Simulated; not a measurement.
**Cs3CuTe3: a trial structure relaxed**

Where does this trial cell of Cs3CuTe3 go when cell and atoms are let free?

Computed with an electronic-structure code (DFT PBE, scalar-relativistic, plane waves, PAW, unless a step's input says otherwise).

## Step 1: The starting structure

It takes space group Pm-3m (No. 221, cubic). Conventional cell: a = 6.603 Å, b = 6.603 Å, c = 6.603 Å, α = 90.00°, β = 90.00°, γ = 90.00°. Cs (site symmetry 4/mmm) is surrounded by 2 Cu at 3.30 Å and 4 Te at 3.30 Å. Around Cu (site symmetry m-3m) lie 6 Cs at 3.30 Å. Te (site symmetry 4/mmm) is surrounded by 4 Cs at 3.30 Å.

As a file:

```xyz
7
Lattice="6.6031 0.0000 0.0000 0.0000 6.6031 0.0000 0.0000 0.0000 6.6031" Properties=species:S:1:pos:R:3 pbc="T T T"
Cs    0.0000    3.3016    3.3016
Cs    3.3016    3.3016    0.0000
Cs    3.3016    0.0000    3.3016
Cu    3.3016    3.3016    3.3016
Te    0.0000    3.3016    0.0000
Te    3.3016    0.0000    0.0000
Te    0.0000    0.0000    3.3016
```

The cell is invented: species swapped into a database cell of Ce3GaBr3 (Pm-3m, No. 221), with Cs on the Ce sites, Cu on the Ga sites and Te on the Br sites. The dimensions are guesses.

## Step 2: A first look at the guess

input.yaml

```yaml
crystal:
  lattice:
    - [6.60311967, 0.0, 0.0]
    - [0.0, 6.60311967, 0.0]
    - [0.0, 0.0, 6.60311967]
  atoms:
    - { symbol: Cs, position: [0.0, 0.5, 0.5] }
    - { symbol: Cs, position: [0.5, 0.5, 0.0] }
    - { symbol: Cs, position: [0.5, 0.0, 0.5] }
    - { symbol: Cu, position: [0.5, 0.5, 0.5] }
    - { symbol: Te, position: [0.0, 0.5, 0.0] }
    - { symbol: Te, position: [0.5, 0.0, 0.0] }
    - { symbol: Te, position: [0.0, 0.0, 0.5] }
basis:
  ecutwfc: 420
kpoints:
  mp_grid: { grid: [4, 4, 4] }
hamiltonian:
  xc: pbe
scf:
  occupations: { method: gaussian, width: 0.1 }
  lower_state_search: "off"
output:
  forces: true
  stress: true
  eigenvalues: true
```

Started as:

```console
$ dft run input.yaml --threads 1 --pin off --max-ram 2048MiB --backend cpu --events-out ev --progress --plain --runs-dir out
```

The log of the run (excerpt; [...] marks lines left out):

```text
Warning: RAYON_NUM_THREADS=1 ignored (pool sized by the plan → 1); use --threads N
[...]
Pseudopotentials: kind: paw
Pseudopotential: Cs, paw, valence charge 9, recommended cutoff 420 eV (normal), Cs.paw
Pseudopotential: Cu, paw, valence charge 19, recommended cutoff 420 eV (normal), Cu.paw
Pseudopotential: Te, paw, valence charge 16, recommended cutoff 420 eV (normal), Te.paw
Functional definition: PBE
[...]
Crystal: 7 atoms, lattice volume = 287.904 Å³
Basis set: ecut = 420 eV, 5575 PW (Γ), exchange–correlation on 90×90×90 points (8 copies of the dense FFT grid, shifted against one another)
Bands: 57, of which v1, the nominal top of the filled ones, is band 47 counted from 1 (46 counted from 0)
[...]
Free energy (F): -44574.126514 eV
[...]
E sigma→0 (E₀):  -44574.097812 eV
Entropy (-TS):   -0.057404 eV (-8.201 meV/atom)
Fermi energy:    5.401815 eV
[...]
--- Forces (eV/Å), atoms counted from 1 ---
  atom   1  Cs     0.00000000     0.00000000     0.00000000
  atom   2  Cs     0.00000000    -0.00000000    -0.00000000
  atom   3  Cs     0.00000000     0.00000000    -0.00000000
  atom   4  Cu     0.00000000     0.00000000    -0.00000000
  atom   5  Te     0.00000000    -0.00000000     0.00000000
  atom   6  Te     0.00000000    -0.00000000    -0.00000000
  atom   7  Te     0.00000000     0.00000000    -0.00000000
[...]
--- Stress (GPa, compression-positive) ---
        5.114660      -0.000000       0.000000
       -0.000000       5.114660       0.000000
        0.000000       0.000000       5.114660
  P = ⅓ Tr σ = 5.1147 GPa (51.147 kbar)
--- Band table (eV; the first three rows and the last of 10) ---
[...]
```

Run time: 24 s. Hardware: 1 thread of Arm Neoverse N1, shared host; peak memory 0.57 GiB.

From the probe: pressure 5.1 GPa, largest force 0.00 eV/Å, gap on this mesh none (metal). A cheap, loose relaxation comes first.

[end of part 1 of 3]
